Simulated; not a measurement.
# TaTlSe3: the cost of one run

Method: DFT PBE, scalar-relativistic, plane waves, PAW.

### 1 Starting point

Symmetry: Pm-3m, No. 221, cubic system. Conventional cell: a = 5.240 Å, b = 5.240 Å, c = 5.240 Å, α = 90.00°, β = 90.00°, γ = 90.00°. Around Tl (site symmetry m-3m) lie 12 Se at 3.71 Å. Ta (site symmetry m-3m) is surrounded by 6 Se at 2.62 Å. Se (site symmetry 4/mmm) has 2 Ta at 2.62 Å and 4 Tl at 3.71 Å as nearest neighbours.

Structure file:

```cif
data_structure
_symmetry_space_group_name_H-M 'Pm-3m'
_symmetry_Int_Tables_number 221
_cell_length_a 5.2400
_cell_length_b 5.2400
_cell_length_c 5.2400
_cell_angle_alpha 90.000
_cell_angle_beta 90.000
_cell_angle_gamma 90.000
_cell_volume 143.88
loop_
_atom_site_label
_atom_site_type_symbol
_atom_site_symmetry_multiplicity
_atom_site_Wyckoff_symbol
_atom_site_fract_x
_atom_site_fract_y
_atom_site_fract_z
_atom_site_occupancy
Tl1 Tl 1 a 0.00000 0.00000 0.00000 1
Ta1 Ta 1 b 0.50000 0.50000 0.50000 1
Se1 Se 3 c 0.50000 0.50000 0.00000 1
```

The cell was made up by rule, so the compound may not exist in this form.

The cell is the ideal cubic perovskite prototype; whether it is the stable structure of this composition wasn't checked.

### 2 Coarse point 1 of the search for the rest volume

input.yaml

```yaml
crystal:
  lattice:
    - [5.24, 0.0, 0.0]
    - [0.0, 5.24, 0.0]
    - [0.0, 0.0, 5.24]
  atoms:
    - { symbol: Tl, position: [0.0, 0.0, 0.0] }
    - { symbol: Ta, position: [0.5, 0.5, 0.5] }
    - { symbol: Se, position: [0.5, 0.5, 0.0] }
    - { symbol: Se, position: [0.5, 0.0, 0.5] }
    - { symbol: Se, position: [0.0, 0.5, 0.5] }
basis:
  ecutwfc: 420
kpoints:
  mp_grid: { grid: [4, 4, 4] }
hamiltonian:
  xc: pbe
scf:
  occupations: { method: gaussian, width: 0.05 }
output:
  forces: true
  stress: true
  eigenvalues: true
```

Command:

```console
> dft run input.yaml --threads 1 --pin off --max-ram 2560MiB --backend cpu --events-out ev --progress --plain --runs-dir out
```

**Question.** How long does this run take on 1 thread of Arm Neoverse N1, shared host, and how much memory does it need?

About 7.5 s, with a peak of 0.45 GiB.
